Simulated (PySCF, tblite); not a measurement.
# C6H14AlNS: geometry, infrared bands and NMR shifts

What infrared bands and NMR shifts should C6H14AlNS (`C[S][AlH][N](C)C1CCC1`) show?

The runs use tblite 0.8.0 and PySCF 2.14.0, with density-fitted response routines of our own; the level of theory stands in each step. All values are computed, except where a source is named. Atoms count from 0, in the outputs and in this text.

## (1) The molecule as given

23 atoms, charge 0, multiplicity 1; geometry from: force field or distance geometry start.

Bonds of the start (Å): C0–S1 1.84, S1–Al2 2.25, Al2–N3 1.88, N3–C4 1.41, N3–C5 1.43, C5–C6 1.53, C6–C7 1.52, C7–C8 1.52, C8–C5 1.49, C0–H9 1.12, C0–H10 1.10, C0–H11 1.10, Al2–H12 1.59, C4–H13 1.11, C4–H14 1.10, C4–H15 1.13, C5–H16 1.11, C6–H17 1.13, C6–H18 1.10, C7–H19 1.11, C7–H20 1.11, C8–H21 1.11, C8–H22 1.10.

## (2) Geometry optimisation with GFN2-xTB

Job settings and geometry (Å):

```
{"job": {"kind": "relax", "xc": "GFN2-xTB", "basis": "xTB"}, "charge": 0, "multiplicity": 1}
C      4.436000     0.034900     0.855600
S      2.754200    -0.169800     1.564000
Al     1.409600    -1.062200    -0.009200
N     -0.059600    -0.069600    -0.644100
C      0.219100     1.062000    -1.442300
C     -1.137700     0.153000     0.272900
C     -2.373100     0.494700    -0.564300
C     -3.161300    -0.223300     0.517400
C     -1.896800    -1.011900     0.804700
H      4.419500     1.071300     0.422600
H      5.148600    -0.064300     1.683500
H      4.545900    -0.705500     0.050900
H      2.004600    -2.266000    -0.862900
H      0.844100     0.862700    -2.333900
H      0.595600     1.960200    -0.929400
H     -0.788800     1.383100    -1.840700
H     -0.954900     0.929200     1.052200
H     -2.284900    -0.092800    -1.519700
H     -2.575800     1.567800    -0.679500
H     -4.007900    -0.840100     0.148500
H     -3.477600     0.427900     1.359500
H     -1.828400    -1.205200     1.891000
H     -1.835200    -1.936500     0.213200
```

Started as:

```
$ OMP_NUM_THREADS=1 python probes_run.py task.json out
```

This one command runs all jobs of the session in turn.

What it wrote:

```text
step      E/eV     max force
  0    -740.43395    3.606
  1    -740.81223    1.340
  2    -740.93749    0.800
  3    -741.04218    0.837
  4    -741.08497    0.475
  5    -741.10887    0.350
  6    -741.12820    0.291
  7    -741.14811    0.309
  8    -741.16412    0.239
  9    -741.17576    0.226
 10    -741.18588    0.277
 11    -741.19860    0.296
 12    -741.21539    0.308
 13    -741.23391    0.340
 14    -741.24905    0.299
 15    -741.26061    0.284
 16    -741.27177    0.306
 17    -741.28163    0.229
 18    -741.28842    0.155
 19    -741.29254    0.164
 20    -741.29542    0.148
 21    -741.29828    0.147
 22    -741.30156    0.176
 23    -741.30504    0.152
 24    -741.30875    0.165
 25    -741.31296    0.145
 26    -741.31771    0.198
 27    -741.32256    0.187
 28    -741.32720    0.188
 29    -741.33185    0.188
 30    -741.33739    0.169
 31    -741.34410    0.183
 32    -741.35123    0.216
 33    -741.35907    0.266
 34    -741.36944    0.258
 35    -741.38326    0.335
 36    -741.39835    0.289
 37    -741.41052    0.234
 38    -741.40631    0.473
 39    -741.42540    0.224
 40    -741.43147    0.168
 41    -741.44517    0.198
 42    -741.45163    0.151
 43    -741.45757    0.192
 44    -741.46237    0.171
 45    -741.46813    0.136
 46    -741.47898    0.223
 47    -741.48528    0.201
 48    -741.49091    0.179
 49    -741.49576    0.162
 50    -741.50097    0.204
 51    -741.50613    0.166
 52    -741.51044    0.147
 53    -741.51526    0.111
 54    -741.51877    0.104
 55    -741.52243    0.108
 56    -741.52627    0.120
 57    -741.53139    0.128
 58    -741.53562    0.125
 59    -741.53923    0.128
 60    -741.54284    0.128
 61    -741.54734    0.181
 62    -741.55278    0.176
 63    -741.55906    0.152
 64    -741.56385    0.128
 65    -741.56776    0.148
 66    -741.57426    0.199
 67    -741.57978    0.210
 68    -741.58427    0.191
 69    -741.58829    0.151
 70    -741.59300    0.171
 71    -741.59801    0.178
 72    -741.60230    0.162
 73    -741.60596    0.133
 74    -741.60902    0.103
 75    -741.61273    0.123
 76    -741.61570    0.119
 77    -741.61918    0.126
 78    -741.62154    0.114
 79    -741.62361    0.098
 80    -741.62558    0.125
 81    -741.62743    0.119
 82    -741.62932    0.093
 83    -741.63157    0.099
 84    -741.63420    0.115
 85    -741.63703    0.122
 86    -741.63965    0.097
 87    -741.64176    0.110
 88    -741.64333    0.108
 89    -741.64493    0.087
 90    -741.64632    0.070
 91    -741.64730    0.057
 92    -741.64836    0.064
 93    -741.64932    0.072
 94    -741.65046    0.067
 95    -741.65160    0.086
 96    -741.65265    0.079
 97    -741.65350    0.067
 98    -741.65410    0.045
 99    -741.65456    0.036
100    -741.65502    0.041
101    -741.65558    0.043
102    -741.65632    0.049
103    -741.65733    0.068
104    -741.65871    0.093
105    -741.66050    0.106
106    -741.66223    0.103
107    -741.66404    0.101
108    -741.66568    0.079
109    -741.66834    0.122
110    -741.67091    0.119
111    -741.67394    0.090
112    -741.67565    0.103
113    -741.67657    0.108
114    -741.67767    0.073
115    -741.67883    0.072
116    -741.68005    0.081
117    -741.68129    0.080
118    -741.68254    0.085
119    -741.68397    0.070
120    -741.68542    0.067
121    -741.68676    0.074
122    -741.68818    0.090
123    -741.68995    0.098
124    -741.69218    0.106
125    -741.69481    0.128
126    -741.69774    0.146
127    -741.70060    0.143
128    -741.69599    0.496
129    -741.70513    0.117
130    -741.70728    0.097
131    -741.71353    0.152
132    -741.71603    0.109
133    -741.71966    0.099
134    -741.72268    0.112
135    -741.72439    0.072
136    -741.72576    0.113
137    -741.72677    0.062
138    -741.72751    0.072
139    -741.72825    0.060
140    -741.72885    0.066
141    -741.72956    0.049
142    -741.73036    0.047
143    -741.73106    0.052
144    -741.73168    0.044
145    -741.73219    0.049
146    -741.73270    0.066
147    -741.73333    0.084
148    -741.73418    0.073
149    -741.73504    0.069
150    -741.73576    0.054
151    -741.73667    0.055
152    -741.73759    0.065
153    -741.73811    0.063
154    -741.73849    0.067
155    -741.73887    0.038
156    -741.73916    0.021
157    -741.73932    0.024
158    -741.73945    0.023
159    -741.73956    0.022
160    -741.73969    0.025
161    -741.73985    0.027
162    -741.74002    0.027
163    -741.74015    0.024
164    -741.74027    0.029
165    -741.74037    0.026
166    -741.74050    0.027
167    -741.74069    0.023
168    -741.74095    0.027
169    -741.74126    0.027
170    -741.74160    0.037
171    -741.74201    0.047
172    -741.74253    0.047
173    -741.74317    0.049
174    -741.74381    0.051
175    -741.74434    0.043
176    -741.74475    0.036
177    -741.74511    0.034
178    -741.74547    0.033
179    -741.74582    0.031
180    -741.74613    0.039
181    -741.74639    0.037
182    -741.74658    0.023
183    -741.74670    0.024
184    -741.74683    0.031
185    -741.74704    0.035
186    -741.74734    0.036
187    -741.74770    0.044
188    -741.74806    0.047
189    -741.74842    0.044
190    -741.74885    0.037
191    -741.74938    0.041
192    -741.74995    0.036
193    -741.75034    0.064
194    -741.75070    0.049
195    -741.75100    0.038
196    -741.75151    0.038
197    -741.75201    0.040
198    -741.75260    0.045
199    -741.75303    0.055
200    -741.75344    0.061
201    -741.75395    0.040
202    -741.75449    0.043
203    -741.75493    0.044
204    -741.75531    0.052
205    -741.75568    0.065
206    -741.75599    0.045
207    -741.75625    0.047
208    -741.75649    0.032
209    -741.75669    0.038
210    -741.75685    0.026
211    -741.75698    0.022
212    -741.75709    0.021
213    -741.75718    0.026
214    -741.75731    0.024
215    -741.75745    0.026
216    -741.75761    0.028
217    -741.75779    0.039
218    -741.75797    0.034
219    -741.75824    0.032
220    -741.75862    0.038
221    -741.75895    0.036
222    -741.75928    0.045
223    -741.75970    0.046
224    -741.76014    0.058
225    -741.76039    0.074
226    -741.76098    0.102
227    -741.76157    0.070
228    -741.76272    0.058
229    -741.76376    0.133
230    -741.76480    0.055
231    -741.76557    0.049
232    -741.76642    0.090
233    -741.76685    0.046
234    -741.76745    0.039
235    -741.76822    0.043
236    -741.76845    0.038
237    -741.76862    0.028
238    -741.76875    0.019
239    -741.76884    0.020
240    -741.76891    0.020
241    -741.76897    0.020
242    -741.76905    0.019
243    -741.76913    0.019
244    -741.76922    0.020
245    -741.76932    0.021
246    -741.76945    0.028
247    -741.76960    0.030
248    -741.76976    0.032
249    -741.76992    0.022
250    -741.77005    0.038
251    -741.77018    0.035
252    -741.77027    0.022
253    -741.77038    0.019
254    -741.77045    0.020
255    -741.77052    0.021
256    -741.77059    0.020
257    -741.77065    0.016
258    -741.77071    0.022
259    -741.77075    0.018
260    -741.77079    0.012
261    -741.77082    0.009
```

Relaxation path: (not every step is listed)

| step | energy from step 0 (eV) | largest force (eV/Å) |
| --- | --- | --- |
| 0 | 0.0000 | 3.6059 |
| 1 | -0.3783 | 1.3401 |
| 2 | -0.5035 | 0.7996 |
| 3 | -0.6082 | 0.8368 |
| 4 | -0.6510 | 0.4755 |
| 5 | -0.6749 | 0.3501 |
| 6 | -0.6943 | 0.2907 |
| 7 | -0.7142 | 0.3093 |
| 8 | -0.7302 | 0.2390 |
| 32 | -0.9173 | 0.2158 |
| 56 | -1.0923 | 0.1198 |
| 80 | -1.1916 | 0.1252 |
| 104 | -1.2248 | 0.0930 |
| 128 | -1.2620 | 0.4962 |
| 152 | -1.3036 | 0.0648 |
| 176 | -1.3108 | 0.0361 |
| 200 | -1.3195 | 0.0610 |
| 224 | -1.3262 | 0.0576 |
| 248 | -1.3358 | 0.0320 |
| 256 | -1.3366 | 0.0199 |
| 257 | -1.3367 | 0.0164 |
| 258 | -1.3368 | 0.0218 |
| 259 | -1.3368 | 0.0177 |
| 260 | -1.3368 | 0.0120 |
| 261 | -1.3369 | 0.0092 |

Close pairs (by a distance rule), those that changed most:

| bond | before (Å) | after (Å) | change (Å) |
| --- | --- | --- | --- |
| Al2–N3 | 1.883 | 1.792 | -0.091 |
| Al2–H12 | 1.591 | 1.542 | -0.050 |
| S1–Al2 | 2.254 | 2.204 | -0.050 |
| C5–C8 | 1.489 | 1.535 | +0.046 |
| N3–C4 | 1.413 | 1.455 | +0.042 |
| C0–H9 | 1.123 | 1.086 | -0.038 |
| C4–H15 | 1.130 | 1.095 | -0.036 |
| C6–H17 | 1.125 | 1.089 | -0.036 |

The final coordinates are the input of the step that follows.

## (3) Vibrational analysis with GFN2-xTB

Job settings and geometry (Å):

```
{"job": {"kind": "ir", "xc": "GFN2-xTB", "basis": "xTB"}, "charge": 0, "multiplicity": 1}
C      3.933418    -1.278210     0.988792
S      2.148421    -1.192802     1.382573
Al     1.531351     0.143862    -0.257856
N     -0.064968     0.881776    -0.604095
C     -0.121543     1.756166    -1.765412
C     -1.348113     0.715915     0.028022
C     -2.343142    -0.283862    -0.611136
C     -2.602996    -0.870183     0.783191
C     -1.360524    -0.135529     1.304835
H      4.486977    -0.843214     1.815196
H      4.200499    -2.323829     0.874275
H      4.145140    -0.733348     0.066119
H      2.666367     0.492600    -1.241073
H      0.877611     1.825805    -2.200781
H     -0.452343     2.763033    -1.487337
H     -0.807178     1.367313    -2.524792
H     -1.819155     1.695983     0.180854
H     -1.825109    -0.984275    -1.265156
H     -3.198891     0.139474    -1.133348
H     -2.588774    -1.954418     0.860357
H     -3.523602    -0.496181     1.227191
H     -1.455746     0.398028     2.247432
H     -0.482453    -0.784182     1.342228
```

What it wrote:

```text
mode    cm-1     km/mol
  1      22.7      0.14
  2      46.1      3.35
  3      72.6      1.62
  4      86.5      0.75
  5     104.9      0.33
  6     145.7      0.88
  7     154.1      1.96
  8     170.1      1.04
  9     186.6      9.35
 10     237.2      0.13
 11     268.3      1.51
 12     386.5     40.38
 13     410.6     67.31
 14     440.3      4.67
 15     482.0     30.17
 16     584.5      6.28
 17     674.0    172.85
 18     711.1      6.11
 19     735.2    206.78
 20     811.3      1.96
 21     823.4     24.12
 22     929.0     20.91
 23     942.3      1.11
 24     947.9      0.76
 25     978.9      2.39
 26    1018.2     44.78
 27    1029.3      0.33
 28    1057.9      2.02
 29    1073.3     15.66
 30    1097.4      6.28
 31    1108.1      5.80
 32    1154.4     32.77
 33    1179.7      0.86
 34    1188.9      4.14
 35    1229.6      0.67
 36    1236.1     15.43
 37    1240.7     13.82
 38    1258.4     49.70
 39    1259.9      3.84
 40    1315.5      2.50
 41    1324.6     32.62
 42    1406.0      0.71
 43    1436.0      5.44
 44    1445.0      0.26
 45    1455.2      3.21
 46    1464.3      0.67
 47    1473.4      3.08
 48    1487.7      0.51
 49    1501.2      6.45
 50    1773.3    307.78
 51    2867.7     70.92
 52    2902.3     55.10
 53    2932.5     74.14
 54    2939.2      0.93
 55    2959.6     60.79
 56    2961.5     29.62
 57    2992.1     10.77
 58    3002.2     35.93
 59    3008.1     61.83
 60    3017.7     87.14
 61    3021.7     44.52
 62    3038.4      5.62
 63    3044.3      4.92
```

Which atoms move in the most intense modes:

```csv
cm⁻¹,km/mol,atoms
411,67.3,"H12 29 %, N3 22 %, Al2 20 %"
674,172.8,"H12 54 %, C0 17 %, S1 11 %"
735,206.8,"H12 25 %, Al2 17 %, C0 14 %"
1773,307.8,H12 96 %
2868,70.9,H16 93 %
2932,74.1,"H15 69 %, H14 25 %"
3008,61.8,"H21 49 %, H20 25 %, H18 11 %"
3018,87.1,"H21 43 %, H20 35 %"
```

## (4) Shielding tensors: PBE0/pcSseg-1

Same as in step 3 but for these lines:

```diff
@@ -1,2 +1,2 @@
-{"job": {"kind": "ir", "xc": "GFN2-xTB", "basis": "xTB"}, "charge": 0, "multiplicity": 1}
+{"job": {"kind": "nmr", "xc": "PBE0", "basis": "pcSseg-1"}, "charge": 0, "multiplicity": 1}
 C      3.933418    -1.278210     0.988792
```

Method: GIAO PBE0/pcSseg-1 NMR shielding, non-relativistic, gas phase.

What it wrote:

```text
coarse grid: 19512 points
cycle   1  E = -931.6765194153  dE =  8.719e-01  |g| = 4.852e-01  |ddm| = 4.297e+00
cycle   2  E = -931.6332277442  dE =  4.329e-02  |g| = 6.626e-01  |ddm| = 1.091e+00
cycle   3  E = -931.7392818752  dE = -1.061e-01  |g| = 1.189e-01  |ddm| = 6.622e-01
cycle   4  E = -931.7421051307  dE = -2.823e-03  |g| = 4.415e-02  |ddm| = 1.403e-01
cycle   5  E = -931.7425405554  dE = -4.354e-04  |g| = 7.433e-03  |ddm| = 4.397e-02
cycle   6  E = -931.7425524831  dE = -1.193e-05  |g| = 2.866e-03  |ddm| = 1.040e-02
cycle   7  E = -931.7425543658  dE = -1.883e-06  |g| = 5.535e-04  |ddm| = 3.078e-03
final grid: 177088 points
cycle   8  E = -931.7971617286  dE = -4.324e-05  |g| = 1.024e-02  |ddm| = 3.445e-02
cycle   9  E = -931.7971407265  dE =  2.100e-05  |g| = 1.371e-02  |ddm| = 2.081e-02
cycle  10  E = -931.7971878650  dE = -4.714e-05  |g| = 1.646e-03  |ddm| = 1.284e-02
cycle  11  E = -931.7971884308  dE = -5.658e-07  |g| = 3.016e-04  |ddm| = 1.410e-03
cycle  12  E = -931.7971884495  dE = -1.868e-08  |g| = 8.604e-05  |ddm| = 3.688e-04
cycle  13  E = -931.7971884513  dE = -1.822e-09  |g| = 2.683e-05  |ddm| = 1.146e-04
cycle  14  E = -931.7971884515  dE = -1.644e-10  |g| = 4.795e-06  |ddm| = 2.472e-05
converged SCF energy = -931.7971884515

GIAO shielding tensors (ppm)
atom      isotropic    diamagn.    paramagn.     s11        s22        s33       span
  0 C      172.114     249.329     -77.215    160.348    163.181    192.813     32.465
  1 S      655.887    1062.370    -406.483    636.974    650.214    680.474     43.499
  2 Al     361.002     800.496    -439.494    330.455    332.713    419.838     89.383
  3 N      155.103     326.899    -171.796     74.034    182.799    208.477    134.443
  4 C      148.907     243.387     -94.480    123.244    139.938    183.540     60.296
  5 C      128.084     244.615    -116.531    107.847    119.880    156.526     48.679
  6 C      150.388     251.728    -101.340    124.063    150.003    177.098     53.035
  7 C      172.310     253.002     -80.691    161.819    172.156    182.956     21.138
  8 C      152.972     249.270     -96.298    136.116    148.265    174.535     38.419
  9 H       29.373      28.132       1.241     23.109     26.914     38.097     14.988
 10 H       29.361      28.358       1.004     23.074     26.933     38.077     15.003
 11 H       29.390      29.743      -0.353     23.664     29.012     35.494     11.830
 12 H       27.201      32.348      -5.147     23.237     26.860     31.505      8.269
 13 H       28.350      30.019      -1.669     23.123     28.106     33.821     10.698
 14 H       29.302      28.881       0.421     24.732     26.676     36.498     11.766
 15 H       29.038      29.435      -0.398     24.287     27.315     35.511     11.224
 16 H       28.468      32.357      -3.889     25.000     28.357     32.048      7.048
 17 H       30.213      32.068      -1.854     27.894     29.272     33.475      5.581
 18 H       29.215      30.692      -1.478     25.235     27.284     35.124      9.889
 19 H       29.891      30.181      -0.290     25.631     27.378     36.664     11.033
 20 H       29.951      30.198      -0.247     26.591     26.944     36.318      9.727
 21 H       29.226      31.700      -2.474     25.315     27.799     34.564      9.248
 22 H       29.789      34.236      -4.447     23.766     28.219     37.380     13.614
```

Wall time 2.5 min (1 thread of Intel Xeon at 2.50GHz, shared host); peak memory 1.2 GiB.

The references, computed at this level on geometries of the same kind, shield at (ppm): 1H TMS 31.72, 13C TMS 186.9, 15N NH3 267.7, 33S CS2 504, 27Al AlH4- 490.0. Their shielding less the atom's gives the shift. The references are single molecules in the gas phase, so shifts against H2O, NH3, PH3, H3PO4 or CFCl3 are not on the usual liquid scales and can be off by tens of ppm. Shifts against hydride references such as AlH4− lie on their own scale. Atoms listed in one row are averaged.

| atoms | environment | σ (ppm) | δ (ppm) |
| --- | --- | --- | --- |
| C5 | sp3 CH bonded to N | 128.1 | 58.8 |
| C4 | methyl carbon bonded to N | 148.9 | 38.0 |
| C6, C8 | sp3 CH2 in a ring | 151.7 | 35.2 |
| C0 | methyl carbon bonded to S | 172.1 | 14.8 |
| C7 | sp3 CH2 in a ring | 172.3 | 14.6 |
| H12 | hydrogen on an aluminium bonded to N, S | 27.20 | 4.52 |
| H16 | hydrogen on an sp3 CH bonded to N | 28.47 | 3.25 |
| H13, H14, H15 | hydrogen on a methyl carbon bonded to N | 28.90 | 2.82 |
| H18, H21 | hydrogen on an sp3 CH2 in a ring | 29.22 | 2.50 |
| H9, H10, H11 | hydrogen on a methyl carbon bonded to S | 29.37 | 2.34 |
| H19 | hydrogen on an sp3 CH2 in a ring | 29.89 | 1.83 |
| H20 | hydrogen on an sp3 CH2 in a ring | 29.95 | 1.77 |
| H17, H22 | hydrogen on an sp3 CH2 in a ring | 30.00 | 1.72 |
| S1 | sulfur bonded to C, Al | 656 | -152 |
| Al2 | aluminium bonded to N, S, H | 361.0 | 129.0 |
| N3 | nitrogen bonded to 2 C, Al | 155.1 | 112.6 |

Charges from the same density, by scheme (e):

| atoms | Mulliken | IAO | Hirshfeld | ESP fit |
| --- | --- | --- | --- | --- |
| C0 | -0.38 | -0.48 | -0.12 | -0.03 |
| S1 | -0.41 | -0.24 | -0.16 | -0.45 |
| Al2 | 0.90 | 0.72 | 0.45 | 0.72 |
| N3 | -0.85 | -0.50 | -0.22 | -0.58 |
| C4 | -0.06 | -0.29 | -0.08 | -0.07 |
| C5 | -0.03 | 0.00 | 0.02 | 0.35 |
| C6, C8 | -0.17 | -0.27 | -0.08 | -0.20 |
| C7 | -0.23 | -0.26 | -0.07 | -0.05 |

Mayer bond orders: C0–S1 1.00, S1–Al2 0.96, Al2–N3 0.98, N3–C4 0.95, N3–C5 0.90, C5–C6 1.01, C6–C7 1.05, C7–C8 1.05, C8–C5 1.03.

Ring of atoms C5, C6, C7, C8: NICS(0) -0.7, NICS(1) -1.1, NICS(1)zz 2.8 ppm (means of both faces).

## (5) Outcome

| quantity | value |
| --- | --- |
| strongest single infrared mode (GFN2-xTB) | 1773 cm⁻¹, 308 km/mol |
| zero-point energy (GFN2-xTB) | 117.6 kcal/mol |
| 13C shifts against TMS (PBE0/pcSseg-1, means over atoms taken as alike) | 58.8, 38.0, 35.2, 14.8, 14.6 ppm |
| 1H shifts against TMS (PBE0/pcSseg-1, means over atoms taken as alike) | 4.52, 3.25, 2.82, 2.50, 2.34, 1.83, 1.77, 1.72 ppm |
| 33S shifts against CS2 (PBE0/pcSseg-1) | -152 ppm |
| 27Al shifts against AlH4- (PBE0/pcSseg-1) | 129.0 ppm |
| 15N shifts against NH3 (PBE0/pcSseg-1) | 112.6 ppm |

**Reading.** Relaxing lowered the energy by 1.337 eV in 261 steps; the close pair that moved most is Al2–N3, from 1.883 to 1.792 Å. All 63 modes are real, so the xTB geometry is a minimum. The strongest single mode, at 1773 cm⁻¹, moves mainly H12. GFN2-xTB is a fitted tight-binding method: band positions and strengths are rough. Its intensities can rank the bands wrongly. C5 (sp3 CH bonded to N) lies farthest downfield among carbon, at 58.8 ppm; pulled downfield by the heteroatom. At PBE0/pcSseg-1: The widest tensor belongs to N3: span 134 ppm, with a paramagnetic part of -172 ppm.
